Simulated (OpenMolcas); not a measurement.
**doublet [GeSiNH7]+ at 6 levels**

We compute a comparison of 6 runs (UHF/STO-3G, UHF/3-21G, U-revPBE/def2-SVP, UB3LYP/def2-SVP, UBLYP/def2-SVP, UM06-L/def2-SVP) of doublet [GeSiNH7]+. 

The calculation is run with OpenMolcas 26.06.

## Step 1: Starting point

[GeSiNH7]+: 10 atoms, total charge +1, spin state doublet. SMILES of the parent species: `[SiH3][NH][GeH3]`. Geometry: relaxed at PBE0-D4/def2-TZVP. That shape belongs to the parent species and isn't relaxed for this state.

Bond lengths: Si1–N2 1.718 Å, N2–Ge3 1.839 Å, Si1–H4 1.486 Å, Si1–H5 1.489 Å, Si1–H6 1.492 Å, N2–H7 1.009 Å, Ge3–H8 1.534 Å, Ge3–H9 1.543 Å, Ge3–H10 1.538 Å. Some angles: Si1–N2–Ge3 127.5°, Si1–N2–H7 117.0°, Ge3–N2–H7 114.2°, N2–Si1–H4 107.3°, N2–Si1–H5 110.3°, N2–Si1–H6 114.2°, N2–Ge3–H8 106.7°, N2–Ge3–H9 111.7°, N2–Ge3–H10 108.4°, H4–Si1–H5 110.0°.

## Step 2: A single-point energy at UHF/STO-3G (run 1)

File coord.xyz:

```xyz
10

Si    -1.146800     0.522200    -0.945600
N      0.461400     0.319100    -0.375700
Ge     1.020100    -0.675800     1.066200
H     -1.923700    -0.668500    -0.512900
H     -1.160200     0.627200    -2.430500
H     -1.835500     1.735800    -0.416100
H      1.159100     0.952900    -0.736500
H     -0.018900    -1.787400     1.262400
H      1.119900     0.180400     2.345600
H      2.407800    -1.257200     0.745900
```

File mol.inp:

```
&GATEWAY
 BasLib=$CurrDir
 Coord=coord.xyz
 Basis=STO-3G
 Group=NoSym

&SEWARD

&SCF
 UHF
 Charge=1
 Spin=2
 Thresholds=1e-10 1e-07 1e-07 1e-05
 PrOrbitals=1 2
```

The basis set STO-3G is read from a file made from the Basis Set Exchange's data (not shown).

Run with:

```console
$ export MOLCAS_MEM=1860
$ pymolcas mol.inp > mol.log
```

The log of the run:

```text
--- Start Module: gateway ---
[...]
--- Stop Module: gateway /rc=_RC_ALL_IS_WELL_ ---
--- Start Module: seward ---
[...]
      Basis functions           39
--- Stop Module: seward /rc=_RC_ALL_IS_WELL_ ---
[...]
--- Start Module: scf ---
[...]
       Convergence after  20 Iterations
[...]
::    Total SCF energy                              -2395.0224649779
[...]
      Total spin, S                                     0.5066065133
[...]
      Total electronic charge=   59.000000
      Total            charge=    1.000000
[...]
      Dipole Moment (debye):
      Origin of the operator (angstrom)=    0.4028   -0.2529    0.3852
                   X= -2.4860E-01               Y=  2.4889E+00               Z= -2.4149E+00           Total=  3.4768E+00
      Center of Charge (angstrom)
[...]
--- Stop Module: scf /rc=_RC_ALL_IS_WELL_ ---
[...]
```

It took 3.6 s on 1 thread of Intel Xeon Platinum 8259CL at 2.50GHz (Skylake/Cascade Lake), shared host; peak memory 0.38 GiB.

## Step 3: A single-point energy at UHF/3-21G (run 2)

File run.inp:

```
&GATEWAY
 BasLib = $CurrDir
 Coord
 10
 angstrom
 Si      -1.146800       0.522200      -0.945600
 N        0.461400       0.319100      -0.375700
 Ge       1.020100      -0.675800       1.066200
 H       -1.923700      -0.668500      -0.512900
 H       -1.160200       0.627200      -2.430500
 H       -1.835500       1.735800      -0.416100
 H        1.159100       0.952900      -0.736500
 H       -0.018900      -1.787400       1.262400
 H        1.119900       0.180400       2.345600
 H        2.407800      -1.257200       0.745900
 Basis = 3-21G
 Group = NoSym

&SEWARD

&SCF
 UHF
 Charge = 1
 Spin = 2
 Thresholds = 1e-10 1e-07 1e-07 1e-05
 PrOrbitals = 1 2
```

The basis set 3-21G is read from a file made from the Basis Set Exchange's data (not shown).

Run with:

```console
$ export MOLCAS_MEM=1860
$ pymolcas run.inp > run.log
```

The log of the run:

```text
--- Start Module: gateway ---
[...]
--- Stop Module: gateway /rc=_RC_ALL_IS_WELL_ ---
--- Start Module: seward ---
[...]
      Basis functions           58
--- Stop Module: seward /rc=_RC_ALL_IS_WELL_ ---
[...]
--- Start Module: scf ---
[...]
       Convergence after  23 Iterations
[...]
::    Total SCF energy                              -2410.6627902835
[...]
      Total spin, S                                     0.5072426225
[...]
      Total electronic charge=   59.000000
      Total            charge=    1.000000
[...]
      Dipole Moment (debye):
      Origin of the operator (angstrom)=    0.4028   -0.2529    0.3852
                   X= -5.0417E-02               Y=  2.6529E+00               Z= -2.3999E+00           Total=  3.5777E+00
      Center of Charge (angstrom)
[...]
--- Stop Module: scf /rc=_RC_ALL_IS_WELL_ ---
[...]
```

Wall time 6.6 s (1 thread of Intel Xeon Platinum 8259CL at 2.50GHz (Skylake/Cascade Lake), shared host); peak memory 0.39 GiB.

Runs 3 to 5 aren't shown in full; the table further down has their settings and results.

## Step 4: The energy at UM06-L/def2-SVP (run 6)

File struct.xyz:

```xyz
10

Si    -1.146800     0.522200    -0.945600
N      0.461400     0.319100    -0.375700
Ge     1.020100    -0.675800     1.066200
H     -1.923700    -0.668500    -0.512900
H     -1.160200     0.627200    -2.430500
H     -1.835500     1.735800    -0.416100
H      1.159100     0.952900    -0.736500
H     -0.018900    -1.787400     1.262400
H      1.119900     0.180400     2.345600
H      2.407800    -1.257200     0.745900
```

File test.inp:

```
&GATEWAY
BASLIB = $CurrDir
COORD = struct.xyz
BASIS = def2-SVP
GROUP = NoSym
&SEWARD
GRIDINPUT
Grid=UltraFine
End of Grid
&SCF
UHF
CHARGE = 1
SPIN = 2
KSDFT = M06L
THRESHOLDS = 1e-10 1e-07 1e-07 1e-05
PRORBITALS = 1 1
```

The basis set def2-SVP is read from a file made from the Basis Set Exchange's data (not shown).

Run with:

```console
$ export MOLCAS_MEM=1860
$ pymolcas test.inp > test.log
```

The log of the run:

```text
--- Start Module: gateway ---
[...]
--- Stop Module: gateway /rc=_RC_ALL_IS_WELL_ ---
--- Start Module: seward ---
[...]
      Basis functions           99
--- Stop Module: seward /rc=_RC_ALL_IS_WELL_ ---
[...]
--- Start Module: scf ---
[...]
       Convergence after  24 Iterations
[...]
::    Total KS-DFT energy                           -2424.6783289502
[...]
      Total spin, S                                     0.5032693345
[...]
      Total electronic charge=   59.000000
      Total            charge=    1.000000
[...]
      Dipole Moment (debye):
      Origin of the operator (angstrom)=    0.4028   -0.2529    0.3852
                   X= -6.0712E-01               Y=  2.2970E+00               Z= -1.8397E+00           Total=  3.0049E+00
      Center of Charge (angstrom)
[...]
--- Stop Module: scf /rc=_RC_ALL_IS_WELL_ ---
[...]
```

It took 2.5 min on 1 thread of Intel Xeon Platinum 8259CL at 2.50GHz (Skylake/Cascade Lake), shared host; peak memory 0.55 GiB.

## Step 5: Overview of the runs

```csv
run,level,integration grid,energy (Eh),HOMO energy (eV),LUMO energy (eV),⟨S²⟩,wall time
1,UHF/STO-3G,–,-2395.022465,-16.62,-2.30,0.763,3.6 s
2,UHF/3-21G,–,-2410.662790,-17.75,-6.15,0.765,6.6 s
3,U-revPBE/def2-SVP,UltraFine,-2424.497698,-13.04,-11.92,0.754,89 s
4,UB3LYP/def2-SVP,UltraFine,-2424.805515,-14.31,-11.42,0.758,95 s
5,UBLYP/def2-SVP,UltraFine,-2424.754955,-12.93,-11.82,0.755,98 s
6,UM06-L/def2-SVP,UltraFine,-2424.678329,-13.44,-11.96,0.757,2.5 min
```

## Step 6: Results

| quantity | value |
| --- | --- |
| run 6: total energy | -2424.67833 Eh |
| run 6: HOMO energy (highest over α and β) | -13.44 eV |
| run 6: LUMO energy (lowest over α and β) | -11.96 eV |
| run 6: ⟨S²⟩ | 0.757 |

In words: Totals of different functionals can't be ranked against each other. In run 1 the basis is minimal, so the values are rough. All runs together took 7.4 min, the longest 2.5 min.
